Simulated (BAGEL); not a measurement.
**A workflow on C3H8Si (SMILES CC(C)[SiH])**

We compute a series of 15 runs (PBE0/6-31G*, RI-MP2/6-31G*) of C3H8Si. 

The calculation is run with BAGEL 1.2.2.

2 further runs of the same task are left out: 2 set aside as unsound or not needed.

### Step 1. The molecule

The species is C3H8Si (12 atoms), meant as a singlet with charge 0. SMILES: `CC(C)[SiH]`. One bond was lengthened or shortened from a relaxed shape.

Bond lengths: C1–C2 1.513 Å, C2–C3 1.532 Å, C2–Si4 1.900 Å, C1–H5 1.093 Å, C1–H6 1.093 Å, C1–H7 1.096 Å, C2–H8 1.091 Å, C3–H9 1.089 Å, C3–H10 1.146 Å, C3–H11 1.090 Å, Si4–H12 1.300 Å. Some angles: C1–C2–C3 114.4°, C1–C2–Si4 122.7°, C3–C2–Si4 84.0°, C1–C2–H8 111.2°, C3–C2–H8 110.2°, Si4–C2–H8 111.4°, C2–C1–H5 111.1°, C2–C1–H6 110.7°, C2–C1–H7 112.0°, C2–C3–H9 112.0°.

### Step 2. A single-point energy at PBE0/6-31G(d) (density fitting with svp-jkfit, spherical functions) (run 1)

job.json

```json
{ "bagel": [

{
  "title": "molecule",
  "basis": "6-31gs.json",
  "df_basis": "svp-jkfit",
  "angstrom": "true",
  "geometry": [
    { "atom": "C", "xyz": [      -0.358973,       1.089571,      -0.972887 ] },
    { "atom": "C", "xyz": [      -0.008273,      -0.253729,      -0.370287 ] },
    { "atom": "C", "xyz": [       0.684027,      -0.174929,       0.994013 ] },
    { "atom": "Si", "xyz": [      -1.274873,      -1.323129,       0.557513 ] },
    { "atom": "H", "xyz": [      -0.945973,       0.970071,      -1.886587 ] },
    { "atom": "H", "xyz": [      -0.956473,       1.681471,      -0.274487 ] },
    { "atom": "H", "xyz": [       0.534327,       1.668971,      -1.232487 ] },
    { "atom": "H", "xyz": [       0.588327,      -0.851829,      -1.060487 ] },
    { "atom": "H", "xyz": [       0.644527,       0.828471,       1.414913 ] },
    { "atom": "H", "xyz": [       0.178827,      -0.828329,       1.788513 ] },
    { "atom": "H", "xyz": [       1.701627,      -0.564929,       0.998413 ] },
    { "atom": "H", "xyz": [      -1.874800,      -0.288600,       1.067000 ] }
  ]
},

{ "title": "ks", "xc_func": "pbe0" },

{ "title": "print", "file": "orbitals.molden", "orbitals": "true" }

]}
```

The basis set 6-31G* is read from a file made from the Basis Set Exchange's data (not shown).

Command:

```sh
$ BAGEL_NUM_THREADS=1 BAGEL job.json > job.out
```

The log of the run:

```text
* using 1 threads per process

  ===============================================================
  ===============================================================

  *** Geometry ***

  { "atom" : "C", "xyz" : [     -0.678361,      2.058991,     -1.838490 ] },
  { "atom" : "C", "xyz" : [     -0.015634,     -0.479478,     -0.699741 ] },
  { "atom" : "C", "xyz" : [      1.292624,     -0.330568,      1.878412 ] },
  { "atom" : "Si", "xyz" : [     -2.409161,     -2.500351,      1.053547 ] },
  { "atom" : "H", "xyz" : [     -1.787630,      1.833169,     -3.565133 ] },
  { "atom" : "H", "xyz" : [     -1.807472,      3.177520,     -0.518705 ] },
  { "atom" : "H", "xyz" : [      1.009732,      3.153898,     -2.329063 ] },
  { "atom" : "H", "xyz" : [      1.111777,     -1.609724,     -2.004030 ] },
  { "atom" : "H", "xyz" : [      1.217980,      1.565583,      2.673798 ] },
  { "atom" : "H", "xyz" : [      0.337934,     -1.565315,      3.379800 ] },
  { "atom" : "H", "xyz" : [      3.215609,     -1.067561,      1.886727 ] },
  { "atom" : "H", "xyz" : [     -3.542859,     -0.545375,      2.016338 ] },

  Number of auxiliary basis functions:      497

  Since a DF basis is specified, we compute 2- and 3-index integrals:
    o Being stored without compression. Storage requirement is 0.023 GB

  Number of basis functions:       76
  Number of electrons      :       40

    * METHOD: MOLECULE                             0.26

  *** Kohn-Sham DFT ***

    * Removing 24075 points whose weight is below 1.00e-10
    * Grid points: 154797

  === Nuclear Repulsion ===
   161.0143943116

       - DIIS with orbital gradients will be used.

  === KS iteration (pbe0 / 6-31gs.json) ===
      0       -374.52807071          0.15639025           0.39
      1       -364.25228012          0.15823578           0.38
      2       -377.55554333          0.16408530           0.38
      3       -398.58320262          0.09314562           0.38
      4       -404.69786720          0.06910900           0.38
      5       -408.10647009          0.01739284           0.38
      6       -408.17817602          0.01118352           0.37
      7       -408.23703242          0.00328137           0.38
      8       -408.24071671          0.00169187           0.38
      9       -408.24216417          0.00042079           0.38
     10       -408.24225204          0.00007777           0.38
     11       -408.24225377          0.00005433           0.38
     12       -408.24225484          0.00001641           0.37
     13       -408.24225495          0.00000311           0.37
     14       -408.24225496          0.00000079           0.37
     15       -408.24225496          0.00000024           0.38
     16       -408.24225496          0.00000013           0.38
     17       -408.24225496          0.00000003           0.37
     18       -408.24225496          0.00000001           0.37
     19       -408.24225496          0.00000001           0.38
     20       -408.24225496          0.00000000           0.37
    * SCF iteration converged.

    * Permanent dipole moment:
           (   -0.482605,    -0.694589,     0.006834) a.u.

    * METHOD: KS                                   8.91

    * METHOD: PRINT                                0.02

  ===============================================================
```

Wall time 9.3 s (1 thread of Arm Neoverse V1, shared host); peak memory 0.54 GiB.

### Step 3. Bond 12-4 at 1.529 A: the energy at RI-MP2/6-31G(d) (density fitting with svp-jkfit, spherical functions) (run 2)

input.json

```json
{ "bagel" : [

{
  "title" : "molecule",
  "basis" : "6-31gs.json",
  "df_basis" : "svp-jkfit",
  "angstrom" : true,
  "geometry" : [
    { "atom" : "C", "xyz" : [   -0.253101,    0.907002,   -1.062799 ] },
    { "atom" : "C", "xyz" : [    0.097599,   -0.436298,   -0.460199 ] },
    { "atom" : "C", "xyz" : [    0.789899,   -0.357498,    0.904101 ] },
    { "atom" : "Si", "xyz" : [   -1.169001,   -1.505698,    0.467601 ] },
    { "atom" : "H", "xyz" : [   -0.840101,    0.787502,   -1.976499 ] },
    { "atom" : "H", "xyz" : [   -0.850601,    1.498902,   -0.364399 ] },
    { "atom" : "H", "xyz" : [    0.640199,    1.486402,   -1.322399 ] },
    { "atom" : "H", "xyz" : [    0.694199,   -1.034398,   -1.150399 ] },
    { "atom" : "H", "xyz" : [    0.750399,    0.645902,    1.325001 ] },
    { "atom" : "H", "xyz" : [    0.284699,   -1.010898,    1.698601 ] },
    { "atom" : "H", "xyz" : [    1.807499,   -0.747498,    0.908501 ] },
    { "atom" : "H", "xyz" : [   -1.874800,   -0.288600,    1.067000 ] }
  ]
},
{
  "title" : "hf"
},
{
  "title" : "mp2",
  "ncore" : 8
}

]}
```

The basis set 6-31G* is read from a file made from the Basis Set Exchange's data (not shown).

Command:

```sh
$ BAGEL_NUM_THREADS=1 BAGEL input.json > input.out
```

The log of the run:

```text
* using 1 threads per process

  ===============================================================
  ===============================================================

  *** Geometry ***

  { "atom" : "C", "xyz" : [     -0.478292,      1.713985,     -2.008399 ] },
  { "atom" : "C", "xyz" : [      0.184435,     -0.824484,     -0.869650 ] },
  { "atom" : "C", "xyz" : [      1.492693,     -0.675573,      1.708503 ] },
  { "atom" : "Si", "xyz" : [     -2.209092,     -2.845357,      0.883638 ] },
  { "atom" : "H", "xyz" : [     -1.587561,      1.488163,     -3.735042 ] },
  { "atom" : "H", "xyz" : [     -1.607403,      2.832514,     -0.688614 ] },
  { "atom" : "H", "xyz" : [      1.209801,      2.808893,     -2.498972 ] },
  { "atom" : "H", "xyz" : [      1.311846,     -1.954729,     -2.173939 ] },
  { "atom" : "H", "xyz" : [      1.418049,      1.220578,      2.503889 ] },
  { "atom" : "H", "xyz" : [      0.538003,     -1.910320,      3.209891 ] },
  { "atom" : "H", "xyz" : [      3.415678,     -1.412566,      1.716818 ] },
  { "atom" : "H", "xyz" : [     -3.542859,     -0.545375,      2.016338 ] },

  Number of auxiliary basis functions:      497

  Since a DF basis is specified, we compute 2- and 3-index integrals:
    o Being stored without compression. Storage requirement is 0.023 GB

  Number of basis functions:       76
  Number of electrons      :       40

    * METHOD: MOLECULE                             0.27

  *** RHF ***

  === Nuclear Repulsion ===
   159.9909825224

      * DIIS with orbital gradients will be used.

  === RHF iteration (6-31gs.json) ===
      0       -406.97660111          0.01508673           0.05
      1       -407.07413580          0.00665037           0.05
      2       -407.09372679          0.00188702           0.05
      3       -407.09577876          0.00026958           0.05
      4       -407.09584516          0.00010479           0.05
      5       -407.09586184          0.00003139           0.05
      6       -407.09586394          0.00001097           0.05
      7       -407.09586423          0.00000380           0.05
      8       -407.09586426          0.00000138           0.05
      9       -407.09586427          0.00000051           0.05
     10       -407.09586427          0.00000019           0.05
     11       -407.09586427          0.00000008           0.05
     12       -407.09586427          0.00000002           0.05
     13       -407.09586427          0.00000001           0.05
    * SCF iteration converged.

    * Permanent dipole moment:
           (   -0.534724,    -0.488000,     0.100099) a.u.

    * METHOD: HF                                   0.90

  *** RHF ***

  === Nuclear Repulsion ===
   159.9909825224

      * DIIS with orbital gradients will be used.

  === RHF iteration (6-31gs.json) ===
      0       -407.09586427          0.00000001           0.05
    * SCF iteration converged.

    * Permanent dipole moment:
           (   -0.534724,    -0.488001,     0.100099) a.u.

  === DF-MP2 calculation ===

    * freezing 8 orbitals
    * 3-index integral transformation done
    * assembly done

      MP2 correlation energy:   -0.4698890152      0.03

      MP2 total energy:       -407.5657532810

    * METHOD: MP2                                  0.16

  ===============================================================
```

Run time: 1.5 s. Hardware: 1 thread of Arm Neoverse V1, shared host; peak memory 0.15 GiB.

Runs 3 to 10 aren't shown in full; the table further down has their settings and results.

(Part 1 of 2 ends here.)
